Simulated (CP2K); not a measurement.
# B2H2Cl2F2 (SMILES F[BH-]1[Cl+][BH-](F)[Cl+]1): PM3

Aim: the energy difference between two shapes of B2H2Cl2F2 at PM3, from 2 runs. 

The results are computed with CP2K 2026.2.

3 further runs of the same task are left out: 2 that didn't finish, 1 set aside as unsound or not needed.

### Step 1. The molecule

B2H2Cl2F2 has 8 atoms, charge 0, and is taken as a singlet. As SMILES, `F[BH-]1[Cl+][BH-](F)[Cl+]1`. Geometry: relaxed at GFN2-xTB.

Bond lengths: F1–B2 1.336 Å, B2–Cl3 1.932 Å, Cl3–B4 1.932 Å, B4–F5 1.335 Å, B2–Cl6 1.931 Å, B4–Cl6 1.931 Å, B2–H7 1.175 Å, B4–H8 1.175 Å. Some angles: F1–B2–Cl3 109.2°, F1–B2–Cl6 109.2°, Cl3–B2–Cl6 93.2°, B2–Cl3–B4 86.8°, Cl3–B4–F5 109.4°, Cl3–B4–Cl6 93.2°, F5–B4–Cl6 109.5°, B2–Cl6–B4 86.8°, F1–B2–H7 116.8°, Cl3–B2–H7 112.9°.

### Step 2. The energy at PM3

Contents of run.inp:

```
&FORCE_EVAL
    METHOD QUICKSTEP
    &DFT
        &QS
            METHOD PM3
            EPS_DEFAULT 1.0E-10
            &SE
                &COULOMB
                    CUTOFF [angstrom] 50
                    RC_RANGE [angstrom] 0
                &END
                &EXCHANGE
                    CUTOFF [angstrom] 50
                    RC_RANGE [angstrom] 0
                &END
            &END
        &END
        &POISSON
            PERIODIC NONE
            POISSON_SOLVER ANALYTIC
        &END
        &SCF
            SCF_GUESS ATOMIC
            EPS_SCF 1.0E-06
            MAX_SCF 30
            &OT
                MINIMIZER DIIS
                PRECONDITIONER FULL_SINGLE_INVERSE
            &END
            &OUTER_SCF
                EPS_SCF 1.0E-06
                MAX_SCF 10
            &END
        &END
        &PRINT
            &MOMENTS
                PERIODIC F
                REFERENCE COM
                MAX_MOMENT 1
            &END
            &MO_CUBES
                NLUMO 1
                NHOMO -1
                WRITE_CUBE F
            &END
            &HIRSHFELD OFF
            &END
        &END
    &END
    # atoms, cell and kinds
    &SUBSYS
        # vacuum box
        &CELL
            ABC 14.3 12.6 13
            PERIODIC NONE
        &END
        &COORD
            F      1.122440    -1.305340     1.484010
            B      1.135460    -0.277090     0.631330
            Cl     0.383430    -0.841240    -1.055950
            B     -1.132390     0.278350    -0.630380
            F     -1.193040     1.292100    -1.497560
            Cl    -0.349060     0.893240     1.024390
            H      2.152670     0.297430     0.509510
            H     -2.119510    -0.337450    -0.465350
        &END
        &TOPOLOGY
            &CENTER_COORDINATES
            &END
        &END
    &END
&END

&GLOBAL
    PROJECT run
    RUN_TYPE ENERGY
    PRINT_LEVEL MEDIUM
&END
```

Launch:

```sh
$ OMP_NUM_THREADS=1 cp2k.psmp -i run.inp -o run.out
```

Standard output:

```text
CP2K| version string:                                       CP2K version 2026.2
[...]
 GLOBAL| Method name                                                        CP2K
[...]
 GLOBAL| Run type                                                         ENERGY
[...]
                             - Atoms:                                          8
[...]
                             - Spherical basis functions:                     26
[...]
 Number of electrons:                                                         36
[...]
     1 OT DIIS     0.80E-01    0.0     0.31272307       -56.2333298496 -5.62E+01
[...]
    23 OT DIIS     0.80E-01    0.0     0.00000093       -61.2607975309 -2.21E-10
  *** SCF run converged in    23 steps ***
  Core-core repulsion energy [eV]:                           2759.53732015560490
  Core Hamiltonian energy [eV]:                             -2721.49418161604535
  Two-electron integral energy [eV]:                        -3410.06843102448238
  Electronic energy [eV]:                                   -4426.52839712828609
  Total energy [eV]:                                        -1666.99107697268164
  Atomic reference energy [eV]:                              1656.23081801121816
  Heat of formation [kcal/mol]:                              -248.13748612433403
[...]
 SE_DIPOLE| Moment [Debye]         -0.03866167      -0.00799425      -0.01510110
 SE_DIPOLE| Derivative [a.u.]       0.00000000       0.00000000       0.00000000
 *** WARNING in qs_scf_post_se.F:140 :: Printing of MO cube files not ***
 *** implemented for Semi-Empirical method.                           ***
 ENERGY| Total FORCE_EVAL ( QS ) energy [hartree]            -61.260797530921522
[...]
```

It took 2 s on 1 thread of Intel Xeon Platinum 8488C (Sapphire Rapids), shared host; peak memory 0.19 GiB.

### Step 3. The distorted shape at the same level

Contents of run.inp:

```
&GLOBAL
    PROJECT_NAME run
    RUN_TYPE ENERGY
    PRINT_LEVEL MEDIUM
&END GLOBAL

&FORCE_EVAL
    METHOD QUICKSTEP
    &DFT
        &QS
            METHOD PM3
            EPS_DEFAULT 1.0E-10
            &SE
                &COULOMB
                    CUTOFF [angstrom] 50
                    RC_RANGE [angstrom] 0
                &END COULOMB
                &EXCHANGE
                    CUTOFF [angstrom] 50
                    RC_RANGE [angstrom] 0
                &END EXCHANGE
            &END SE
        &END QS
        &POISSON
            PERIODIC NONE
            POISSON_SOLVER ANALYTIC
        &END POISSON
        # SCF settings
        &SCF
            SCF_GUESS ATOMIC
            EPS_SCF 1.0E-06
            MAX_SCF 30
            &OT
                MINIMIZER DIIS
                PRECONDITIONER FULL_SINGLE_INVERSE
            &END OT
            &OUTER_SCF
                EPS_SCF 1.0E-06
                MAX_SCF 10
            &END OUTER_SCF
        &END SCF
        &PRINT
            &MOMENTS
                PERIODIC F
                REFERENCE COM
                MAX_MOMENT 1
            &END MOMENTS
            &MO_CUBES
                NLUMO 1
                NHOMO -1
                WRITE_CUBE F
            &END MO_CUBES
            &HIRSHFELD OFF
            &END HIRSHFELD
        &END PRINT
    &END DFT
    &SUBSYS
        &CELL
            ABC 14.3 12.6 13
            PERIODIC NONE
        &END CELL
        &COORD
            F      1.122440    -1.305340     1.484010
            B      1.283932    -0.394139     0.592019
            Cl     0.383430    -0.841240    -1.055950
            B     -1.132390     0.278350    -0.630380
            F     -1.193040     1.292100    -1.497560
            Cl    -0.349060     0.893240     1.024390
            H      2.152670     0.297430     0.509510
            H     -2.119510    -0.337450    -0.465350
        &END COORD
        &TOPOLOGY
            &CENTER_COORDINATES
            &END CENTER_COORDINATES
        &END TOPOLOGY
    &END SUBSYS
&END FORCE_EVAL
```

Launch:

```sh
$ OMP_NUM_THREADS=1 cp2k.psmp -i run.inp -o run.out
```

Standard output:

```text
CP2K| version string:                                       CP2K version 2026.2
[...]
 GLOBAL| Method name                                                        CP2K
[...]
 GLOBAL| Run type                                                         ENERGY
[...]
                             - Atoms:                                          8
[...]
                             - Spherical basis functions:                     26
[...]
 Number of electrons:                                                         36
[...]
     1 OT DIIS     0.80E-01    0.0     0.31381116       -56.1587835346 -5.62E+01
[...]
    23 OT DIIS     0.80E-01    0.0     0.00000085       -61.2463554547 -2.09E-10
  *** SCF run converged in    23 steps ***
  Core-core repulsion energy [eV]:                           2750.64497039449680
  Core Hamiltonian energy [eV]:                             -2724.65174973676221
  Two-electron integral energy [eV]:                        -3385.18261749926296
  Electronic energy [eV]:                                   -4417.24305848639324
  Total energy [eV]:                                        -1666.59808809189690
  Atomic reference energy [eV]:                              1656.23081801121816
  Heat of formation [kcal/mol]:                              -239.07494652356792
[...]
 SE_DIPOLE| Moment [Debye]         -1.25939770       1.20537347       0.08288734
 SE_DIPOLE| Derivative [a.u.]       0.00000000       0.00000000       0.00000000
 *** WARNING in qs_scf_post_se.F:140 :: Printing of MO cube files not ***
 *** implemented for Semi-Empirical method.                           ***
 ENERGY| Total FORCE_EVAL ( QS ) energy [hartree]            -61.246355454661952
[...]
```

It took 1.7 s on 1 thread of Intel Xeon Platinum 8488C (Sapphire Rapids), shared host; peak memory 0.19 GiB.

### Step 4. Outcome

At PM3:

| quantity | value |
| --- | --- |
| first shape: total energy | -61.26080 Eh |
| first shape: dipole moment | 0.04 D |
| first shape: heat of formation | -248.1 kcal/mol |
| distorted shape: total energy | -61.24636 Eh |
| distorted shape: dipole moment | 1.75 D |
| distorted shape: heat of formation | -239.1 kcal/mol |
| energy change with the atoms displaced | 0.393 eV |

With the atoms displaced the energy rises by 0.39 eV (9.1 kcal/mol). The first shape isn't relaxed at this level, so the change isn't measured from a minimum.
